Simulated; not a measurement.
Runs of the program on GdO. Symmetry: F-43m, No. 216, cubic system. The conventional cell has a = 5.400 Å, b = 5.400 Å, c = 5.400 Å, α = 90.00°, β = 90.00°, γ = 90.00°. Gd (site symmetry -43m) has 4 O at 2.34 Å as nearest neighbours. Around O (site symmetry -43m) lie 4 Gd at 2.34 Å. The cell comes from a database or a generator and needn't be the stable form of this composition.

```csv
task,level,spin,U,cell,k mesh,smearing,points for each segment of the path,hubbard projectors,double counting,q mesh,gap on the mesh (eV),pressure (GPa),moment (μB)
band structure,LDA+U,"collinear, ferromagnetic start",Gd f U = 5 eV,as given,9 × 9 × 9,fermi-dirac 0.05 eV,14,ortho-atomic (the default),fll (the default),-,none,-7.0,7.84
single point,PBE+U,off,Gd f U = 8 eV,as given,6 × 6 × 6,gaussian 0.05 eV,-,ortho-atomic (the default),fll (the default),-,-,(b),-
relaxation of cell and atoms,PBEsol+D3(BJ),"collinear, ferromagnetic start",-,relaxed,9 × 9 × 9,fermi-dirac 0.05 eV,-,-,-,-,none,0.0,7.49
phonons,PBE,"collinear, ferromagnetic start",-,as given,8 × 8 × 8,fermi-dirac 0.05 eV,8,-,-,2 × 2 × 2,none,-,7.53
single point,PBE,"collinear, ferromagnetic start",-,as given,9 × 9 × 9,fermi-dirac 0.05 eV,-,-,-,-,none,-0.6,(a)
```

Alike in all rows: potentials or basis built-in PAW; cutoff (eV) 420.

Q: Estimate the missing entries.

A: (a) 7.54; (b) -2.0.

Caveats: spin-orbit coupling is left out, which moves the levels of the heavy elements (some runs); a cell with one magnetic atom can't hold antiferromagnetic order, which such compounds often take (some runs); without U or exact exchange the f levels are misplaced, which can close gaps and shift moments and volumes (some runs); the magnetic or orbital state may not be the lowest (some runs); the PAW data sets come from PBE, with cores solved anew for the run's functional, which leaves a small shift of forces and pressure (some runs); the plane-wave basis is chosen anew once the cell has moved, so the energies of steps on either side of that aren't comparable (some runs); pairwise dispersion overbinds metals, which lowers pressure and volume (some runs).

A k mesh can miss the band edges, and the runs leave out spin-orbit coupling on Gd.

A gap of «none» marks a metal or a gap under the smearing width.

Not every run made on this cell is shown here.

Wall times: PBE+U single point (2 atoms), 5.8 s on one thread; PBE single point (2 atoms), 7.8 s on one thread; LDA+U band structure (2 atoms), 13 s on 2 threads; PBEsol+D3(BJ) cell relaxation (2 atoms), 43 s on 2 threads; PBE phonon run, 70 s on 2 threads. They ran on Intel Xeon at 2.3 GHz or Intel Xeon at 2.7 GHz. Launch command of the longest: `dft run input.yaml --threads 2 --pin off --max-ram 5632MiB --backend cpu --events-out ev --progress --plain --runs-dir out`. The times give a sense of scale, and aren't a controlled comparison. The hosts were shared, so the times are rough. The program was a development build.
